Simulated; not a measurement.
# ZrS: stackings, part 2 of 2

Aim: for ZrS, find how other stackings of the layers compare in energy and gap.

DFT PBE, scalar-relativistic, plane waves, PAW. Earlier steps stand in the parts before. The cell was made up by rule, so the compound may not exist in this form.

## 12. Relaxation

The input, input.yaml:

```yaml
crystal:
  lattice:
    - [3.707864117, 0.0, 0.0]
    - [-1.8539320585, 3.2111045191, 0.0]
    - [0.0, 0.0, 24.0037330015]
  atoms:
    - { symbol: Zr, position: [0.0, 0.0, 0.0] }
    - { symbol: S, position: [0.6666666667, 0.3333333333, 0.0625] }
    - { symbol: Zr, position: [0.3333333333, 0.6666666667, 0.125] }
    - { symbol: S, position: [0.6666666667, 0.3333333333, 0.1875] }
    - { symbol: Zr, position: [0.0, 0.0, 0.25] }
    - { symbol: S, position: [0.3333333333, 0.6666666667, 0.3125] }
    - { symbol: Zr, position: [0.6666666667, 0.3333333333, 0.375] }
    - { symbol: S, position: [0.3333333333, 0.6666666667, 0.4375] }
    - { symbol: Zr, position: [0.0, 0.0, 0.5] }
    - { symbol: S, position: [0.6666666667, 0.3333333333, 0.5625] }
    - { symbol: Zr, position: [0.3333333333, 0.6666666667, 0.625] }
    - { symbol: S, position: [0.6666666667, 0.3333333333, 0.6875] }
    - { symbol: Zr, position: [0.0, 0.0, 0.75] }
    - { symbol: S, position: [0.6666666667, 0.3333333333, 0.8125] }
    - { symbol: Zr, position: [0.3333333333, 0.6666666667, 0.875] }
    - { symbol: S, position: [0.6666666667, 0.3333333333, 0.9375] }
basis:
  ecutwfc: 420
kpoints:
  mp_grid: { grid: [12, 12, 2] }
hamiltonian:
  xc: pbe
scf:
  occupations: { method: gaussian, width: 0.1 }
output:
  forces: true
  stress: true
  eigenvalues: true
  populations: true
relax:
  adjacent_minimum: "off"
  f_tol: 0.01
  max_steps: 45
  cell: { stress_tol: 0.05 }
```

Started as:

```sh
> dft run input.yaml --threads 1 --pin off --max-ram 2560MiB --backend cpu --events-out ev --progress --plain --runs-dir out
```

Output:

```text
Warning: RAYON_NUM_THREADS=1 ignored (pool sized by the plan → 1); use --threads N
Engine: dft, x86_64-unknown-linux-gnu
Pseudopotentials: kind: paw
Pseudopotential: Zr, paw, valence charge 12, recommended cutoff 420 eV (normal), Zr.paw
Pseudopotential: S, paw, valence charge 6, recommended cutoff 420 eV (normal), S.paw
Functional definition: PBE
  parameter kappa = 0.804
  parameter beta = 0.06672455060314922
  exchange = pbe_x(kappa = kappa, mu = beta*pi^2/3)
  correlation = pbe_c(beta = beta)
Crystal: 16 atoms, lattice volume = 285.797 Å³
Basis set: ecut = 420 eV, 5589 PW (Γ), exchange–correlation on 50×50×324 points (8 copies of the dense FFT grid, shifted against one another)
Bands: 88, of which v1, the nominal top of the filled ones, is band 72 counted from 1 (71 counted from 0)
Symmetry: 12 space group operations
Space group: P-6m2 (ITA 187), of the structure as read, at distance tolerance 6.6e-5 Å
k-points: 38 of 288 (time reversal used)
Non-local potential: Zr, projectors of the file, l = 0: 3, l = 1: 2, l = 2: 2, l = 3: 2
Non-local potential: S, projectors of the file, l = 0: 2, l = 1: 2, l = 2: 2
PAW form: soft (Blöchl's): semilocal exchange-correlation on the pseudo side does not see the compensation charge
PAW one-centre angular grid: Zr, 590 points (default); XC on 64 Gauss nodes
PAW one-centre angular grid: S, 110 points (default); XC on 64 Gauss nodes
Initial density: superposition of atomic densities (neutral atoms: chi_scale 0, normalization atom), corrected by the library's trained network
Initial wavefunctions: pseudopotential atomic-orbital guess
Functional: x = pbe(κ = 0.804, μ = 0.2195149727645171), c = pbe(β = 0.06672455060314922)
SCF iter   1: F=—  HF=-40708.777509 eV  |F-HF|=—  |Δ(HF+E_count)|=         —  Δρ=5.24e-3  dr2=2.68e0  ethr=1.77e-3  ⟨swp⟩=5.6  Hψ=12772  notcnv=0
preconditioner: auto → Kerker (q_TF=auto, 2.434 Å⁻¹)  [metal: Δε(μ)=0.017 eV  Ē_g=7.795 eV  σ=0.100 eV  W_gap=0.10  n_scr=84 (ndim 8)  ℏωp=19.6 eV  f_vac=0.000  D(μ)=10.21/eV (n_scr^D=96)]
SCF iter   2: F=—  HF=-40708.743526 eV  |F-HF|=—  |Δ(HF+E_count)|=   3.40e-2  Δρ=2.94e-3  dr2=1.07e0  ethr=1.77e-3  ⟨swp⟩=1.0  Hψ=3876  notcnv=0  defer=1
SCF iter   3: F=—  HF=-40708.731260 eV  |F-HF|=—  |Δ(HF+E_count)|=   1.23e-2  Δρ=5.74e-4  dr2=4.70e-3  ethr=7.44e-4  ⟨swp⟩=1.1  Hψ=3092  notcnv=0  defer=2
SCF iter   4: F=—  HF=-40708.730860 eV  |F-HF|=—  |Δ(HF+E_count)|=   4.01e-4  Δρ=1.81e-4  dr2=1.33e-3  ethr=3.26e-6  ⟨swp⟩=2.0  Hψ=3440  notcnv=0  defer=2
SCF iter   5: F=—  HF=-40708.730800 eV  |F-HF|=—  |Δ(HF+E_count)|=   5.92e-5  Δρ=5.61e-5  dr2=2.67e-5  ethr=9.20e-7  ⟨swp⟩=1.2  Hψ=3096  notcnv=0  defer=2
SCF iter   6: F=—  HF=-40708.731182 eV  |F-HF|=—  |Δ(HF+E_count)|=   3.81e-4  Δρ=1.52e-5  dr2=1.74e-6  ethr=1.85e-8  ⟨swp⟩=2.1  Hψ=4299  notcnv=0  defer=3
SCF iter   7: F=-40708.731181 eV  HF=-40708.731181 eV  |F-HF|=4.43e-8  |Δ(HF+E_count)|=   4.23e-8  Δρ=3.20e-6  dr2=7.59e-8  ethr=6.94e-11  ⟨swp⟩=9.4  Hψ=16495  notcnv=0
SCF 1 converged in 7 iterations: F = -40708.731181 eV  dr2 = 7.59e-8
relax step   1: F+E_penalty+E_count = -40708.73118144 eV  Δ(F+E_penalty+E_count) = +0.000e0 eV  max|allowed force component| = 4.806e-1 eV/Å  Δτ_max = 0.0000 Å  P = +0.874 GPa  Ω = 285.797 Å³  (7 SCF iters, dr2 threshold 1.00e-7 eV, accepted)
[... 13 lines left out ...]
relax step   2: F+E_penalty+E_count = -40709.55352259 eV  Δ(F+E_penalty+E_count) = -8.223e-1 eV  max|allowed force component| = 3.407e-1 eV/Å  Δτ_max = 0.0480 Å  P = -0.093 GPa  Ω = 287.051 Å³  energy of the carried Pulay correction = -2.082e-4 eV  (6 SCF iters, dr2 threshold 1.60e-6 eV, accepted)
[... 23 lines left out ...]
relax step   4: F+E_penalty+E_count = -40709.86124439 eV  Δ(F+E_penalty+E_count) = -1.433e-2 eV  max|allowed force component| = 7.324e-2 eV/Å  Δτ_max = 0.0146 Å  P = -0.246 GPa  Ω = 287.371 Å³  energy of the carried Pulay correction = -2.611e-4 eV  (6 SCF iters, dr2 threshold 1.60e-6 eV, accepted)
[... 9 lines left out ...]
```

It took 14 min on 1 thread of Intel Xeon at 2.50GHz (Skylake/Cascade Lake), shared host.

The steps of the relaxation:

| step | energy from step 1 (eV/cell) | largest force component (eV/Å) | pressure (GPa) | volume (Å³) |
| --- | --- | --- | --- | --- |
| 1 | 0.0000 | 0.4806 | 0.87 | 285.80 |
| 2 | -0.8223 | 0.3407 | -0.09 | 287.05 |
| 3 | -1.1157 | 0.1574 | 0.94 | 284.80 |
| 4 | -1.1301 | 0.0732 | -0.25 | 287.37 |

Step 1 is the start. Time ran out after 4 steps; the run had not converged.

| input's cell | before | last step | change |
| --- | --- | --- | --- |
| a (Å) | 3.708 | 3.541 | -4.5 % |
| b (Å) | 3.708 | 3.541 | -4.5 % |
| c (Å) | 24.004 | 26.467 | +10.3 % |
| volume (Å³/atom) | 17.86 | 17.96 | +0.6 % |

The largest move, 0.12 Å, apart from the change of the cell, is shared by several atoms, Zr11 among them.

## 13. The stacking ABABABABC

Close-packed layers are stacked in the order given (letters for the first element, the second between them) and fully relaxed; h and k in a name mark layers with hexagonal and cubic surroundings. Energies count from the base stacking, -2544.3414 eV an atom.

The cell holds 9 Zr, 9 S: a = 3.708 Å, b = 3.708 Å, c = 27.004 Å, α = 90.00°, β = 90.00°, γ = 120.00°.

## 14. The relaxation run

The input, input.yaml:

```yaml
crystal:
  lattice:
    - [3.707864117, 0.0, 0.0]
    - [-1.8539320585, 3.2111045191, 0.0]
    - [0.0, 0.0, 27.0041996267]
  atoms:
    - { symbol: Zr, position: [0.0, 0.0, 0.0] }
    - { symbol: S, position: [0.6666666667, 0.3333333333, 0.0555555556] }
    - { symbol: Zr, position: [0.3333333333, 0.6666666667, 0.1111111111] }
    - { symbol: S, position: [0.6666666667, 0.3333333333, 0.1666666667] }
    - { symbol: Zr, position: [0.0, 0.0, 0.2222222222] }
    - { symbol: S, position: [0.6666666667, 0.3333333333, 0.2777777778] }
    - { symbol: Zr, position: [0.3333333333, 0.6666666667, 0.3333333333] }
    - { symbol: S, position: [0.6666666667, 0.3333333333, 0.3888888889] }
    - { symbol: Zr, position: [0.0, 0.0, 0.4444444444] }
    - { symbol: S, position: [0.6666666667, 0.3333333333, 0.5] }
    - { symbol: Zr, position: [0.3333333333, 0.6666666667, 0.5555555556] }
    - { symbol: S, position: [0.6666666667, 0.3333333333, 0.6111111111] }
    - { symbol: Zr, position: [0.0, 0.0, 0.6666666667] }
    - { symbol: S, position: [0.6666666667, 0.3333333333, 0.7222222222] }
    - { symbol: Zr, position: [0.3333333333, 0.6666666667, 0.7777777778] }
    - { symbol: S, position: [0.0, 0.0, 0.8333333333] }
    - { symbol: Zr, position: [0.6666666667, 0.3333333333, 0.8888888889] }
    - { symbol: S, position: [0.3333333333, 0.6666666667, 0.9444444444] }
basis:
  ecutwfc: 420
kpoints:
  mp_grid: { grid: [12, 12, 2] }
hamiltonian:
  xc: pbe
scf:
  occupations: { method: gaussian, width: 0.1 }
output:
  forces: true
  stress: true
  eigenvalues: true
  populations: true
relax:
  adjacent_minimum: "off"
  f_tol: 0.01
  max_steps: 45
  cell: { stress_tol: 0.05 }
```

Started as:

```sh
> dft run input.yaml --threads 1 --pin off --max-ram 2560MiB --backend cpu --events-out ev --progress --plain --runs-dir out
```

Output:

```text
Warning: RAYON_NUM_THREADS=1 ignored (pool sized by the plan → 1); use --threads N
[... 9 set-up lines as earlier in the session ...]
Crystal: 18 atoms, lattice volume = 321.521 Å³
Basis set: ecut = 420 eV, 6331 PW (Γ), exchange–correlation on 50×50×384 points (8 copies of the dense FFT grid, shifted against one another)
Bands: 99, of which v1, the nominal top of the filled ones, is band 81 counted from 1 (80 counted from 0)
[... 1 set-up line as earlier in the session ...]
Space group: P-3m1 (ITA 164), of the structure as read, at distance tolerance 6.9e-5 Å
k-points: 38 of 288
[... 8 set-up lines as earlier in the session ...]
SCF iter   1: F=—  HF=-45797.646053 eV  |F-HF|=—  |Δ(HF+E_count)|=         —  Δρ=8.47e-3  dr2=1.95e1  ethr=1.77e-3  ⟨swp⟩=6.0  Hψ=14666  notcnv=0
preconditioner: auto → Kerker (q_TF=auto, 2.434 Å⁻¹)  [metal: Δε(μ)=0.015 eV  Ē_g=7.811 eV  σ=0.100 eV  W_gap=0.08  n_scr=98 (ndim 8)  ℏωp=19.6 eV  f_vac=0.000  D(μ)=11.18/eV (n_scr^D=98)]
SCF iter   2: F=—  HF=-45797.517357 eV  |F-HF|=—  |Δ(HF+E_count)|=   1.29e-1  Δρ=4.94e-3  dr2=7.91e0  ethr=1.77e-3  ⟨swp⟩=1.0  Hψ=4332  notcnv=0  defer=2
SCF iter   3: F=—  HF=-45797.436813 eV  |F-HF|=—  |Δ(HF+E_count)|=   8.05e-2  Δρ=1.02e-3  dr2=2.69e-2  ethr=1.77e-3  ⟨swp⟩=1.3  Hψ=3613  notcnv=0  defer=2
SCF iter   4: F=—  HF=-45797.434790 eV  |F-HF|=—  |Δ(HF+E_count)|=   2.02e-3  Δρ=2.96e-4  dr2=5.76e-3  ethr=1.66e-5  ⟨swp⟩=1.9  Hψ=4293  notcnv=0  defer=39
SCF iter   5: F=—  HF=-45797.434631 eV  |F-HF|=—  |Δ(HF+E_count)|=   1.59e-4  Δρ=9.32e-5  dr2=3.58e-5  ethr=3.55e-6  ⟨swp⟩=1.3  Hψ=3500  notcnv=0  defer=40
SCF iter   6: F=—  HF=-45797.435025 eV  |F-HF|=—  |Δ(HF+E_count)|=   3.94e-4  Δρ=2.62e-5  dr2=9.25e-6  ethr=2.21e-8  ⟨swp⟩=2.2  Hψ=5441  notcnv=0  defer=68
SCF iter   7: F=—  HF=-45797.435024 eV  |F-HF|=—  |Δ(HF+E_count)|=   1.99e-7  Δρ=5.26e-6  dr2=7.91e-7  ethr=5.71e-9  ⟨swp⟩=2.1  Hψ=4346  notcnv=0  defer=68
SCF iter   8: F=-45797.435024 eV  HF=-45797.435024 eV  |F-HF|=4.43e-8  |Δ(HF+E_count)|=   6.94e-9  Δρ=1.25e-6  dr2=4.96e-8  ethr=6.17e-11  ⟨swp⟩=11.4  Hψ=15405  notcnv=0
SCF 1 converged in 8 iterations: F = -45797.435024 eV  dr2 = 4.96e-8
relax step   1: F+E_penalty+E_count = -45797.43502425 eV  Δ(F+E_penalty+E_count) = +0.000e0 eV  max|allowed force component| = 5.082e-1 eV/Å  Δτ_max = 0.0000 Å  P = +0.755 GPa  Ω = 321.521 Å³  (8 SCF iters, dr2 threshold 1.00e-7 eV, accepted)
[... 14 lines left out ...]
relax step   2: F+E_penalty+E_count = -45798.28910408 eV  Δ(F+E_penalty+E_count) = -8.541e-1 eV  max|allowed force component| = 3.732e-1 eV/Å  Δτ_max = 0.0575 Å  P = -0.080 GPa  Ω = 322.775 Å³  energy of the carried Pulay correction = -2.079e-4 eV  (8 SCF iters, dr2 threshold 1.80e-6 eV, accepted)
[... 24 lines left out ...]
relax step   4: F+E_penalty+E_count = -45798.57609042 eV  Δ(F+E_penalty+E_count) = -7.984e-3 eV  max|allowed force component| = 4.351e-2 eV/Å  Δτ_max = 0.0129 Å  P = -0.435 GPa  Ω = 323.903 Å³  energy of the carried Pulay correction = -3.944e-4 eV  (6 SCF iters, dr2 threshold 1.80e-6 eV, accepted)
[... 1 line left out ...]
```

Wall time 11 min (1 thread of Intel Xeon at 2.50GHz (Skylake/Cascade Lake), shared host).

Relaxation path:

```
step  energy from step 1 (eV/cell)  largest force component (eV/Å)  pressure (GPa)  volume (Å³)
   1                        0.0000                          0.5082            0.76       321.52
   2                       -0.8541                          0.3732           -0.08       322.77
   3                       -1.1331                          0.0485            1.07       320.21
   4                       -1.1411                          0.0435           -0.44       323.90
```

Step 1 is the start. The run was stopped at its time limit after 4 steps, before it met its thresholds.

| input's cell | before | last step | change |
| --- | --- | --- | --- |
| a (Å) | 3.708 | 3.557 | -4.1 % |
| b (Å) | 3.708 | 3.557 | -4.1 % |
| c (Å) | 27.004 | 29.560 | +9.5 % |
| volume (Å³/atom) | 17.86 | 17.99 | +0.7 % |

The largest move, 0.17 Å, apart from the change of the cell, is shared by several atoms, Zr15 among them.

## 15. The stacking ABCACACBCB

It is made as the one before and holds 10 Zr, 10 S.

The cell holds 10 Zr, 10 S: a = 3.708 Å, b = 3.708 Å, c = 30.005 Å, α = 90.00°, β = 90.00°, γ = 120.00°.

## 16. Relaxing it

The input, input.yaml:

```yaml
crystal:
  lattice:
    - [3.707864117, 0.0, 0.0]
    - [-1.8539320585, 3.2111045191, 0.0]
    - [0.0, 0.0, 30.0046662519]
  atoms:
    - { symbol: Zr, position: [0.0, 0.0, 0.0] }
    - { symbol: S, position: [0.6666666667, 0.3333333333, 0.05] }
    - { symbol: Zr, position: [0.3333333333, 0.6666666667, 0.1] }
    - { symbol: S, position: [0.0, 0.0, 0.15] }
    - { symbol: Zr, position: [0.6666666667, 0.3333333333, 0.2] }
    - { symbol: S, position: [0.3333333333, 0.6666666667, 0.25] }
    - { symbol: Zr, position: [0.0, 0.0, 0.3] }
    - { symbol: S, position: [0.3333333333, 0.6666666667, 0.35] }
    - { symbol: Zr, position: [0.6666666667, 0.3333333333, 0.4] }
    - { symbol: S, position: [0.3333333333, 0.6666666667, 0.45] }
    - { symbol: Zr, position: [0.0, 0.0, 0.5] }
    - { symbol: S, position: [0.3333333333, 0.6666666667, 0.55] }
    - { symbol: Zr, position: [0.6666666667, 0.3333333333, 0.6] }
    - { symbol: S, position: [0.0, 0.0, 0.65] }
    - { symbol: Zr, position: [0.3333333333, 0.6666666667, 0.7] }
    - { symbol: S, position: [0.0, 0.0, 0.75] }
    - { symbol: Zr, position: [0.6666666667, 0.3333333333, 0.8] }
    - { symbol: S, position: [0.0, 0.0, 0.85] }
    - { symbol: Zr, position: [0.3333333333, 0.6666666667, 0.9] }
    - { symbol: S, position: [0.6666666667, 0.3333333333, 0.95] }
basis:
  ecutwfc: 420
kpoints:
  mp_grid: { grid: [12, 12, 2] }
hamiltonian:
  xc: pbe
scf:
  occupations: { method: gaussian, width: 0.1 }
output:
  forces: true
  stress: true
  eigenvalues: true
  populations: true
relax:
  adjacent_minimum: "off"
  f_tol: 0.01
  max_steps: 45
  cell: { stress_tol: 0.05 }
```

Started as:

```sh
> dft run input.yaml --threads 1 --pin off --max-ram 2560MiB --backend cpu --events-out ev --progress --plain --runs-dir out
```

Output:

```text
Warning: RAYON_NUM_THREADS=1 ignored (pool sized by the plan → 1); use --threads N
[... 9 set-up lines as earlier in the session ...]
Crystal: 20 atoms, lattice volume = 357.246 Å³
Basis set: ecut = 420 eV, 7049 PW (Γ), exchange–correlation on 50×50×432 points (8 copies of the dense FFT grid, shifted against one another)
Bands: 110, of which v1, the nominal top of the filled ones, is band 90 counted from 1 (89 counted from 0)
Symmetry: 6 space group operations
Space group: P3m1 (ITA 156), of the structure as read, at distance tolerance 7.1e-5 Å
k-points: 38 of 288 (time reversal used)
[... 8 set-up lines as earlier in the session ...]
SCF iter   1: F=—  HF=-50886.197748 eV  |F-HF|=—  |Δ(HF+E_count)|=         —  Δρ=6.41e-3  dr2=7.79e0  ethr=1.77e-3  ⟨swp⟩=5.7  Hψ=16171  notcnv=0
preconditioner: auto → Kerker (q_TF=auto, 2.434 Å⁻¹)  [metal: Δε(μ)=0.003 eV  Ē_g=7.818 eV  σ=0.100 eV  W_gap=0.02  n_scr=100 (ndim 8)  ℏωp=19.6 eV  f_vac=0.000  D(μ)=12.34/eV (n_scr^D=112)]
SCF iter   2: F=—  HF=-50886.119589 eV  |F-HF|=—  |Δ(HF+E_count)|=   7.82e-2  Δρ=3.63e-3  dr2=3.03e0  ethr=1.77e-3  ⟨swp⟩=1.0  Hψ=4826  notcnv=0
SCF iter   3: F=—  HF=-50886.079827 eV  |F-HF|=—  |Δ(HF+E_count)|=   3.98e-2  Δρ=7.69e-4  dr2=1.98e-2  ethr=1.69e-3  ⟨swp⟩=1.0  Hψ=3829  notcnv=0
SCF iter   4: F=—  HF=-50886.078466 eV  |F-HF|=—  |Δ(HF+E_count)|=   1.36e-3  Δρ=2.34e-4  dr2=1.99e-3  ethr=1.10e-5  ⟨swp⟩=2.1  Hψ=4151  notcnv=0  defer=1
SCF iter   5: F=—  HF=-50886.078359 eV  |F-HF|=—  |Δ(HF+E_count)|=   1.07e-4  Δρ=7.30e-5  dr2=4.96e-5  ethr=1.11e-6  ⟨swp⟩=1.9  Hψ=4440  notcnv=0  defer=1
SCF iter   6: F=—  HF=-50886.078774 eV  |F-HF|=—  |Δ(HF+E_count)|=   4.16e-4  Δρ=1.74e-5  dr2=3.55e-6  ethr=2.76e-8  ⟨swp⟩=2.0  Hψ=5401  notcnv=0  defer=72
SCF iter   7: F=—  HF=-50886.078774 eV  |F-HF|=—  |Δ(HF+E_count)|=   3.36e-8  Δρ=3.91e-6  dr2=2.12e-7  ethr=1.97e-9  ⟨swp⟩=2.1  Hψ=5408  notcnv=0  defer=72
SCF iter   8: F=-50886.078774 eV  HF=-50886.078774 eV  |F-HF|=2.02e-8  |Δ(HF+E_count)|=   5.03e-9  Δρ=9.66e-7  dr2=2.33e-8  ethr=5.56e-11  ⟨swp⟩=11.2  Hψ=16183  notcnv=0
SCF 1 converged in 8 iterations: F = -50886.078774 eV  dr2 = 2.33e-8
relax step   1: F+E_penalty+E_count = -50886.07877403 eV  Δ(F+E_penalty+E_count) = +0.000e0 eV  max|allowed force component| = 5.772e-1 eV/Å  Δτ_max = 0.0000 Å  P = +0.669 GPa  Ω = 357.246 Å³  (8 SCF iters, dr2 threshold 1.00e-7 eV, accepted)
[... 10 lines left out ...]
Step cancelled. What follows is not a result of the run: it is the report of the last solve that finished, which converged after 8 SCF iterations.
Free energy (F): -50886.078774 eV
Harris-Foulkes:  -50886.078774 eV  (|F-HF|=2.02e-8)
Internal energy: -50886.016786 eV  (E = F + TS)
E sigma→0 (E₀):  -50886.047780 eV
Entropy (-TS):   -0.061988 eV (-3.099 meV/atom)
Fermi energy:    14.796211 eV
--- Per-component energies (eV) ---
  E_band       = -690.145865
  E_kinetic    = 4452.081994
  E_local      = -6951.604591  (includes V_loc(G=0)·N_el)
  E_nonlocal   = 1077.635587
  E_hartree    = 2201.234313
  E_xc         = -2611.920445
  E_vxc        = -2817.892215  (∫ρ·V_xc dr)
  E_paw        = -35544.206112  (= ΣΔE_a)
  E_vpaw       = -852.835615  (= ΣTr[D̂ρ^β])
  E_aug_tail   = 0.000269  (compensation charges beyond the density's cutoff)
  E_ewald      = -13509.237802
  E_smearing   = -0.061988  (= −TS)
  E_closure    = 0.000000  (closes the sum)
  Σ components = -50886.078774   (vs F -50886.078774, Δ=0.00e0)
--- Forces (eV/Å), atoms counted from 1 ---
  atom   1  Zr    -0.00000000     0.00000000    -0.14419763
  atom   2  S      0.00000000     0.00000000     0.29605837
  atom   3  Zr     0.00000000     0.00000000     0.57716801
  atom   4  S      0.00000000    -0.00000000     0.01387398
  atom   5  Zr    -0.00000000    -0.00000000    -0.57123994
  atom   6  S     -0.00000000    -0.00000000    -0.21515917
  atom   7  Zr    -0.00000000    -0.00000000    -0.42658865
  atom   8  S      0.00000000    -0.00000000     0.07947969
  atom   9  Zr    -0.00000000     0.00000000    -0.01383273
  atom  10  S     -0.00000000    -0.00000000    -0.07638423
  atom  11  Zr     0.00000000    -0.00000000     0.52596222
  atom  12  S      0.00000000    -0.00000000     0.26954538
  atom  13  Zr     0.00000000    -0.00000000     0.01003334
  atom  14  S     -0.00000000     0.00000000    -0.29074083
  atom  15  Zr    -0.00000000     0.00000000    -0.51050293
  atom  16  S      0.00000000     0.00000000     0.01174374
  atom  17  Zr     0.00000000    -0.00000000     0.49238045
  atom  18  S      0.00000000    -0.00000000     0.24238066
  atom  19  Zr     0.00000000     0.00000000     0.05113223
  atom  20  S     -0.00000000     0.00000000    -0.32111128
  max |Σ_I F_I| component: 6.91e-7 eV/Å
--- Stress (GPa, compression-positive) ---
       -2.607586       0.000000       0.000000
        0.000000      -2.607586      -0.000000
        0.000000      -0.000000       7.221849
  P = ⅓ Tr σ = 0.6689 GPa (6.689 kbar)
--- Band table (eV; the first three rows and the last of 38) ---
[... 4 lines left out ...]
End of that report.
Error: SIGTERM received: cancelled by the caller after 4 completed SCF iterations
```

It took 7.8 min on 1 thread of Intel Xeon at 2.50GHz (Skylake/Cascade Lake), shared host.

The job hit its time limit at 1 steps, unconverged.

## 17. What came out

This closing draws on all 2 parts.

| quantity | value |
| --- | --- |
| stacking AA * | excess energy -202.6 meV/atom; layer spacing 3.541 Å; a 3.399 Å; gap on the mesh 0 eV |
| stacking AA | converged |
| stacking ABCBABAC | timeout |
| stacking ABACABAB | timeout |
| stacking ABABABABC | timeout |
| stacking ABCACACBCB | timeout |
| step 5, run with max_iter 3 (against step 3) | not converged, 3 SCF cycles |

What this shows: The starts' symmetry was kept, so distortions that break it were not tested.
